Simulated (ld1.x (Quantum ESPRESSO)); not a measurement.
# A TM potential for Pa, from input to tests

Aim: build the potential from the settings below, then test how well it stands in for the atom: other configurations, scattering, ghost states and the plane-wave cutoff that it needs.

Method: ld1.x (Quantum ESPRESSO) 7.5, PBE, scalar-relativistic.

## 1. The atom and the settings

The settings as typed:

- element: protactinium (Pa, Z = 91)
- type: norm-conserving Troullier–Martins (Kleinman–Bylander form)
- frozen core: [Rn]
- valence charge: 5
- reference configuration: 5f2 6d1 7s2 7p0
- partial waves: 7s (bound): rc 3.90 bohr; 6d (bound): rc 2.35 bohr; 5f (bound): rc 1.80 bohr; 7p (bound, empty): rc 4.20 bohr
- local potential: the p channel
- core correction: Bessel-smoothed model core inside 1.62 bohr

## 2. Generating the potential

Pa.in

```
 &input
   title='Pa', zed=91., rel=1, dft='PBE', iswitch=3,
   config='[Rn] 5f2 6d1 7s2 7p0',
   nld=4, rlderiv=4.55, eminld=-2.0, emaxld=5.0, deld=0.02
 /
 &inputp
   pseudotype=2, tm=.true., lloc=1,
   nlcc=.true., new_core_ps=.true., rcore=1.62,
   file_pseudopw='Pa.UPF', file_wfcaegen='ae.wfc', file_wfcncgen='nc.wfc', file_beta='beta', file_chi='chi'
 /
4
7S  1  0   2.00   0.00  3.90  3.90  0.0
6D  3  2   1.00   0.00  2.35  2.35  0.0
5F  4  3   2.00   0.00  1.80  1.80  0.0
7P  2  1   0.00   0.00  4.20  4.20  0.0
 &test
   configts(1)='5f2 6d1 7s2 7p0'
 /
```

The run is started by

```console
ld1.x < Pa.in > Pa.out
```

Output in Pa.out (without the banner and most projector matrices):

```text
     Program LD1 v.7.5
     --------------------------- All-electron run ----------------------------

     Pa
     scalar relativistic calculation

     atomic number is 91.00
     dft =PBE   lsd =0 sic =0 latt =0  beta=0.20 tr2=1.0E-14
     Exchange-correlation= PBE
                           (   1   4   3   4   0   0   0)
     mesh =1291 r(mesh) = 100.90107 a.u. xmin = -7.00 dx = 0.01250
     1 Ry =  13.60569312 eV, c = 137.03599908

     n l     nl                  e(Ry)          e(Ha)          e(eV)
     1 0     1S 1( 2.00)     -8309.3682     -4154.6841   -113054.7136
     2 0     2S 1( 2.00)     -1547.1086      -773.5543    -21049.4855
     2 1     2P 1( 6.00)     -1289.2158      -644.6079    -17540.6744
     3 0     3S 1( 2.00)      -389.0937      -194.5469     -5293.8897
     3 1     3P 1( 6.00)      -317.3391      -158.6695     -4317.6178
     4 0     4S 1( 2.00)       -98.3996       -49.1998     -1338.7954
     4 1     4P 1( 6.00)       -74.9632       -37.4816     -1019.9258
     3 2     3D 1(10.00)      -254.2546      -127.1273     -3459.3097
     5 0     5S 1( 2.00)       -21.6565       -10.8282      -294.6516
     5 1     5P 1( 6.00)       -14.4733        -7.2367      -196.9195
     4 2     4D 1(10.00)       -51.0837       -25.5419      -695.0297
     6 0     6S 1( 2.00)        -3.3570        -1.6785       -45.6739
     5 2     5D 1(10.00)        -6.8434        -3.4217       -93.1086
     4 3     4F 1(14.00)       -25.6422       -12.8211      -348.8803
     6 1     6P 1( 6.00)        -1.6463        -0.8231       -22.3986
     5 3     5F 1( 2.00)        -0.1726        -0.0863        -2.3489
     6 2     6D 1( 1.00)        -0.1739        -0.0869        -2.3655
     7 0     7S 1( 2.00)        -0.3059        -0.1529        -4.1615
     7 1     7P 1( 0.00)        -0.0856        -0.0428        -1.1643

     final scf error:  9.7E-15 reached in  32 iterations

     Etot =  -54411.832581 Ry,  -27205.916291 Ha, -740310.696359 eV

     Ekin =   63787.026326 Ry,   31893.513163 Ha,  867866.705417 eV
     Encl = -137565.747270 Ry,  -68782.873635 Ha,-1871677.341586 eV
     Eh   =   20292.241777 Ry,   10146.120889 Ha,  276090.014398 eV
     Exc  =    -925.353414 Ry,    -462.676707 Ha,  -12590.074588 eV

     normalization and overlap integrals

     s(1S/1S) =  1.000000  <r> =   0.0139  <r2> =    0.0003  r(max) =   0.0082
     s(2S/2S) =  1.000000  <r> =   0.0582  <r2> =    0.0040  r(max) =   0.0492
     s(2P/2P) =  1.000000  <r> =   0.0541  <r2> =    0.0036  r(max) =   0.0419
     s(3S/3S) =  1.000000  <r> =   0.1502  <r2> =    0.0258  r(max) =   0.1390
     s(3P/3P) =  1.000000  <r> =   0.1543  <r2> =    0.0276  r(max) =   0.1407
     s(4S/4S) =  1.000000  <r> =   0.3258  <r2> =    0.1197  r(max) =   0.3093
     s(4P/4P) =  1.000000  <r> =   0.3506  <r2> =    0.1395  r(max) =   0.3293
     s(3D/3D) =  1.000000  <r> =   0.1403  <r2> =    0.0230  r(max) =   0.1152
     s(5S/5S) =  1.000000  <r> =   0.6818  <r2> =    0.5194  r(max) =   0.6467
     s(5P/5P) =  1.000000  <r> =   0.7680  <r2> =    0.6617  r(max) =   0.7147
     s(4D/4D) =  1.000000  <r> =   0.3642  <r2> =    0.1526  r(max) =   0.3334
     s(6S/6S) =  1.000000  <r> =   1.5090  <r2> =    2.5431  r(max) =   1.3863
     s(5D/5D) =  1.000000  <r> =   0.9066  <r2> =    0.9337  r(max) =   0.8201
     s(4F/4F) =  1.000000  <r> =   0.3622  <r2> =    0.1539  r(max) =   0.2906
     s(6P/6P) =  1.000000  <r> =   1.8638  <r2> =    3.9117  r(max) =   1.6514
     s(5F/5F) =  1.000000  <r> =   1.6147  <r2> =    3.3747  r(max) =   1.1070
     s(6D/6D) =  1.000000  <r> =   3.3389  <r2> =   13.3847  r(max) =   2.4636
     s(7S/7S) =  1.000000  <r> =   4.1363  <r2> =   19.3408  r(max) =   3.5400
     s(7P/7P) =  1.000000  <r> =   6.1627  <r2> =   43.6164  r(max) =   5.0236

     ------------------------ End of All-electron run ------------------------

     --------------------- Generating NC pseudopotential ---------------------

      Generating local pot.: lloc=1, matching radius rcloc =   4.2000

      Computing core charge for nlcc:

       r > 1.63 : true rho core
      Core charge pseudized with two Bessel functions
      Integrated core pseudo-charge :  16.49

      Wfc   7S  rcut= 3.912  Using Troullier-Martins method

      Wfc   6D  rcut= 2.373  Using Troullier-Martins method

      Wfc   5F  rcut= 1.802  Using Troullier-Martins method

     ------------------- End of pseudopotential generation -------------------

     [... the all-electron block is printed once more ...]


     Computing logarithmic derivative in   4.57410
     Computing logarithmic derivative in   4.57410
     Computing the partial wave expansion
     R is outside the sphere for l=    0 j= 0.00
       no projector for channel:   1
     R is outside the sphere for l=    2 j= 0.00
     R is outside the sphere for l=    3 j= 0.00

     ---------------------- Testing the pseudopotential ----------------------

     Pa
     scalar relativistic calculation

     atomic number is 91.00   valence charge is  5.00
     dft =PBE   lsd =0 sic =0 latt =0  beta=0.20 tr2=1.0E-14
     mesh =1291 r(mesh) = 100.90107 xmin = -7.00 dx = 0.01250

     n l     nl             e AE (Ry)        e PS (Ry)    De AE-PS (Ry)
     4 3     5F   1( 2.00)       -0.17264       -0.17264       -0.00001
     3 2     6D   1( 1.00)       -0.17386       -0.17386       -0.00000
     1 0     7S   1( 2.00)       -0.30586       -0.30586        0.00000
     2 1     7P   1( 0.00)       -0.08557       -0.08558        0.00001

     eps = 7.8E-15  iter =  4

     Etot =  -54411.832581 Ry,  -27205.916291 Ha, -740310.696359 eV
     Etotps =   -30.308841 Ry,     -15.154421 Ha,    -412.372794 eV

     Ekin =      20.288918 Ry,      10.144459 Ha,     276.044794 eV
     Encl =     -12.273213 Ry,      -6.136606 Ha,    -166.985566 eV
     Ehrt =       7.840566 Ry,       3.920283 Ha,     106.676330 eV
     Ecxc =     -26.007501 Ry,     -13.003751 Ha,    -353.850080 eV
     (Ecc =     -21.594596 Ry,     -10.797298 Ha,    -293.809441 eV)
     Epseu=     -20.157611 Ry,     -10.078806 Ha,    -274.258272 eV

     ---------------------- End of pseudopotential test ----------------------
```

Wall time 2.5 s (1 thread of Neoverse-V1, shared host). (Generation and the later configuration tests together.)

Partial waves on a coarse radial grid (AE all-electron, PS pseudo):

| r (bohr) | 7s AE | 7s PS |
| --- | --- | --- |
| 0.210 | -0.0909 | 0.0123 |
| 0.420 | 0.0894 | 0.0256 |
| 0.630 | 0.1438 | 0.0408 |
| 0.840 | -0.0722 | 0.0590 |
| 1.050 | -0.2393 | 0.0815 |
| 1.260 | -0.2715 | 0.1096 |
| 1.470 | -0.2006 | 0.1445 |
| 1.680 | -0.0762 | 0.1871 |
| 1.890 | 0.0635 | 0.2376 |
| 2.100 | 0.1957 | 0.2947 |
| 2.310 | 0.3092 | 0.3556 |
| 2.520 | 0.3999 | 0.4158 |
| 2.730 | 0.4683 | 0.4704 |
| 2.940 | 0.5164 | 0.5147 |
| 3.150 | 0.5472 | 0.5457 |
| 3.360 | 0.5635 | 0.5630 |
| 3.570 | 0.5680 | 0.5680 |
| 3.780 | 0.5631 | 0.5631 |
| 3.990 | 0.5507 | 0.5507 |
| 4.200 | 0.5326 | 0.5326 |
| 4.410 | 0.5102 | 0.5102 |
| 4.620 | 0.4848 | 0.4848 |
| 4.830 | 0.4575 | 0.4575 |
| 5.040 | 0.4292 | 0.4292 |
| 5.250 | 0.4005 | 0.4005 |
| 5.460 | 0.3721 | 0.3721 |

(Part 1 of 2 ends here.)
